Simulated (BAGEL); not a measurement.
# C2H5FSi (SMILES CC[Si]F): B3LYP/6-31G(d) (density fitting with qzvpp-jkfit, spherical functions)

What is the energy change on altering one bond length of C2H5FSi at B3LYP/6-31G* (density fitting with qzvpp-jkfit, spherical functions)? 

Program for the calculation: BAGEL 1.2.2.

### 1 The molecule

C2H5FSi has 9 atoms, charge 0, and is taken as a singlet. SMILES: `CC[Si]F`. The coordinates come from a PBE0-D4/def2-TZVP relaxation. This is one conformer, not always the lowest.

Bond lengths: C1–C2 1.523 Å, C2–Si3 1.891 Å, Si3–F4 1.621 Å, C1–H5 1.091 Å, C1–H6 1.093 Å, C1–H7 1.093 Å, C2–H8 1.106 Å, C2–H9 1.099 Å. Some angles: C1–C2–Si3 119.6°, C2–Si3–F4 100.1°, C1–C2–H8 110.7°, C1–C2–H9 112.0°, Si3–C2–H8 102.3°, Si3–C2–H9 107.2°, C2–C1–H5 111.2°, C2–C1–H6 111.9°, C2–C1–H7 111.2°, H8–C2–H9 103.6°.

### 2 The energy at B3LYP/6-31G(d) (density fitting with qzvpp-jkfit, spherical functions)

File input.json:

```json
{ "bagel": [

{
  "title": "molecule",
  "basis": "6-31gs.json",
  "df_basis": "qzvpp-jkfit",
  "angstrom": "true",
  "geometry": [
    { "atom": "C", "xyz": [   -0.384800,    0.808200,   -0.298200 ] },
    { "atom": "C", "xyz": [    0.090700,   -0.249100,    0.690200 ] },
    { "atom": "Si", "xyz": [    1.193500,   -1.662100,    0.086400 ] },
    { "atom": "F", "xyz": [    0.886100,   -1.602100,   -1.503600 ] },
    { "atom": "H", "xyz": [   -0.878900,    0.351500,   -1.157400 ] },
    { "atom": "H", "xyz": [   -1.087300,    1.508200,    0.161100 ] },
    { "atom": "H", "xyz": [    0.453300,    1.392500,   -0.685300 ] },
    { "atom": "H", "xyz": [   -0.769100,   -0.791300,    1.126000 ] },
    { "atom": "H", "xyz": [    0.585000,    0.197700,    1.563800 ] }
  ]
},
{
  "title": "ks",
  "xc_func": "b3lyp"
},
{
  "title": "print",
  "file": "orbitals.molden",
  "orbitals": "true"
}

]}
```

The basis set 6-31G* is read from a file made from the Basis Set Exchange's data (not shown).

Launch:

```sh
$ BAGEL_NUM_THREADS=1 BAGEL input.json > input.out
```

What it wrote:

```text
* using 1 threads per process

  ===============================================================
  ===============================================================

  *** Geometry ***

  { "atom" : "C", "xyz" : [     -0.727167,      1.527277,     -0.563516 ] },
  { "atom" : "C", "xyz" : [      0.171398,     -0.470731,      1.304289 ] },
  { "atom" : "Si", "xyz" : [      2.255388,     -3.140914,      0.163272 ] },
  { "atom" : "F", "xyz" : [      1.674486,     -3.027530,     -2.841392 ] },
  { "atom" : "H", "xyz" : [     -1.660880,      0.664239,     -2.187169 ] },
  { "atom" : "H", "xyz" : [     -2.054699,      2.850085,      0.304435 ] },
  { "atom" : "H", "xyz" : [      0.856613,      2.631444,     -1.295029 ] },
  { "atom" : "H", "xyz" : [     -1.453388,     -1.495340,      2.127832 ] },
  { "atom" : "H", "xyz" : [      1.105490,      0.373599,      2.955154 ] },

  Number of auxiliary basis functions:      445

  Since a DF basis is specified, we compute 2- and 3-index integrals:
    o Being stored without compression. Storage requirement is 0.017 GB

  Number of basis functions:       70
  Number of electrons      :       40

    * METHOD: MOLECULE                             0.20

  *** Kohn-Sham DFT ***

    * Removing 16644 points whose weight is below 1.00e-10
    * Grid points: 117510

  === Nuclear Repulsion ===
   156.5007983419

       - DIIS with orbital gradients will be used.

  === KS iteration (b3lyp / 6-31gs.json) ===
      0       -437.21601770          0.14685660           0.33
      1       -400.07737079          0.18186086           0.31
      2       -397.12137137          0.22214799           0.32
      3       -448.76499665          0.12981854           0.32
      4       -464.80581897          0.09163438           0.32
      5       -468.27098253          0.02608445           0.32
      6       -468.48937175          0.01432903           0.32
      7       -468.55700596          0.00493653           0.32
      8       -468.56287920          0.00284121           0.32
      9       -468.56593856          0.00059236           0.32
     10       -468.56608100          0.00017646           0.32
     11       -468.56608629          0.00012378           0.32
     12       -468.56609199          0.00001765           0.31
     13       -468.56609209          0.00000317           0.31
     14       -468.56609209          0.00000229           0.32
     15       -468.56609209          0.00000027           0.32
     16       -468.56609209          0.00000019           0.32
     17       -468.56609209          0.00000005           0.32
     18       -468.56609209          0.00000002           0.32
     19       -468.56609209          0.00000000           0.31
    * SCF iteration converged.

    * Permanent dipole moment:
           (    0.240214,    -0.358203,    -0.390282) a.u.

    * METHOD: KS                                   6.97

    * METHOD: PRINT                                0.01

  ===============================================================
```

Wall time 7.5 s (1 thread of Arm Neoverse V1, shared host); peak memory 0.4 GiB.

### 3 The distorted shape, same level

File job.json:

```json
{ "bagel": [

{
  "title": "molecule",
  "basis": "6-31gs.json",
  "df_basis": "qzvpp-jkfit",
  "angstrom": "true",
  "geometry": [
    { "atom": "C", "xyz": [       0.303011,       1.241942,      -0.646825 ] },
    { "atom": "C", "xyz": [       0.778511,       0.184642,       0.341575 ] },
    { "atom": "Si", "xyz": [       1.881311,      -1.228358,      -0.262225 ] },
    { "atom": "F", "xyz": [       1.573911,      -1.168358,      -1.852225 ] },
    { "atom": "H", "xyz": [      -0.191089,       0.785242,      -1.506025 ] },
    { "atom": "H", "xyz": [      -0.399489,       1.941942,      -0.187525 ] },
    { "atom": "H", "xyz": [       1.141111,       1.826242,      -1.033925 ] },
    { "atom": "H", "xyz": [      -0.769100,      -0.791300,       1.126000 ] },
    { "atom": "H", "xyz": [       1.272811,       0.631442,       1.215175 ] }
  ]
},

{ "title": "ks", "xc_func": "b3lyp" },

{ "title": "print", "file": "orbitals.molden", "orbitals": "true" }

]}
```

The basis set 6-31G* is read from a file made from the Basis Set Exchange's data (not shown).

Launch:

```sh
$ BAGEL_NUM_THREADS=1 BAGEL job.json > job.out
```

What it wrote:

```text
* using 1 threads per process

  ===============================================================
  ===============================================================

  *** Geometry ***

  { "atom" : "C", "xyz" : [      0.572608,      2.346930,     -1.222322 ] },
  { "atom" : "C", "xyz" : [      1.471173,      0.348923,      0.645483 ] },
  { "atom" : "Si", "xyz" : [      3.555163,     -2.321260,     -0.495533 ] },
  { "atom" : "F", "xyz" : [      2.974261,     -2.207877,     -3.500198 ] },
  { "atom" : "H", "xyz" : [     -0.361106,      1.483892,     -2.845975 ] },
  { "atom" : "H", "xyz" : [     -0.754925,      3.669739,     -0.354371 ] },
  { "atom" : "H", "xyz" : [      2.156387,      3.451097,     -1.953835 ] },
  { "atom" : "H", "xyz" : [     -1.453388,     -1.495340,      2.127832 ] },
  { "atom" : "H", "xyz" : [      2.405264,      1.193252,      2.296348 ] },

  Number of auxiliary basis functions:      445

  Since a DF basis is specified, we compute 2- and 3-index integrals:
    o Being stored without compression. Storage requirement is 0.017 GB

  Number of basis functions:       70
  Number of electrons      :       40

    * METHOD: MOLECULE                             0.20

  *** Kohn-Sham DFT ***

    * Removing 15799 points whose weight is below 1.00e-10
    * Grid points: 118355

  === Nuclear Repulsion ===
   153.7684679574

       - DIIS with orbital gradients will be used.

  === KS iteration (b3lyp / 6-31gs.json) ===
      0       -437.57773858          0.14194316           0.34
      1       -407.91711200          0.15627158           0.31
      2       -392.94010235          0.23662848           0.31
      3       -446.62165694          0.13360014           0.31
      4       -466.26709875          0.06375410           0.31
      5       -467.93008267          0.03228313           0.31
      6       -468.12185876          0.02768249           0.32
      7       -468.45195057          0.00313457           0.32
      8       -468.45405359          0.00215206           0.32
      9       -468.45564975          0.00068699           0.32
     10       -468.45582541          0.00012480           0.32
     11       -468.45583327          0.00001767           0.32
     12       -468.45583341          0.00000787           0.32
     13       -468.45583343          0.00000305           0.32
     14       -468.45583344          0.00000126           0.33
     15       -468.45583344          0.00000041           0.32
     16       -468.45583344          0.00000032           0.32
     17       -468.45583344          0.00000012           0.33
     18       -468.45583344          0.00000005           0.32
     19       -468.45583344          0.00000002           0.32
     20       -468.45583344          0.00000001           0.32
    * SCF iteration converged.

    * Permanent dipole moment:
           (    0.001747,    -0.640142,    -0.176911) a.u.

    * METHOD: KS                                   7.32

    * METHOD: PRINT                                0.01

  ===============================================================
```

Wall time 7.8 s (1 thread of Arm Neoverse V1, shared host); peak memory 0.4 GiB.

### 4 Results

Level: B3LYP/6-31G* (density fitting with qzvpp-jkfit, spherical functions).

```
                                                         quantity          value
                                        first shape: total energy  -468.56609 Eh
                                       first shape: dipole moment         1.48 D
                                         first shape: HOMO energy       -6.07 eV
                                         first shape: LUMO energy       -2.02 eV
                                       first shape: HOMO–LUMO gap        4.06 eV
                                    distorted shape: total energy  -468.45583 Eh
                                   distorted shape: dipole moment         1.69 D
                                     distorted shape: HOMO energy       -6.31 eV
                                     distorted shape: LUMO energy       -2.70 eV
                                   distorted shape: HOMO–LUMO gap        3.61 eV
energy change with the C2–H8 bond stretched from 1.106 to 1.991 Å       3.000 eV
```

What this shows: One bond (distorted shape) is far stretched, which a spin-restricted single reference describes badly; a broken-symmetry solution may lie lower. With the C2–H8 bond stretched from 1.106 to 1.991 Å the energy rises by 3.00 eV (289 kJ/mol). The first shape isn't relaxed at this level, so the change isn't measured from a minimum. A restricted reference can't describe the breaking bond well at this length.
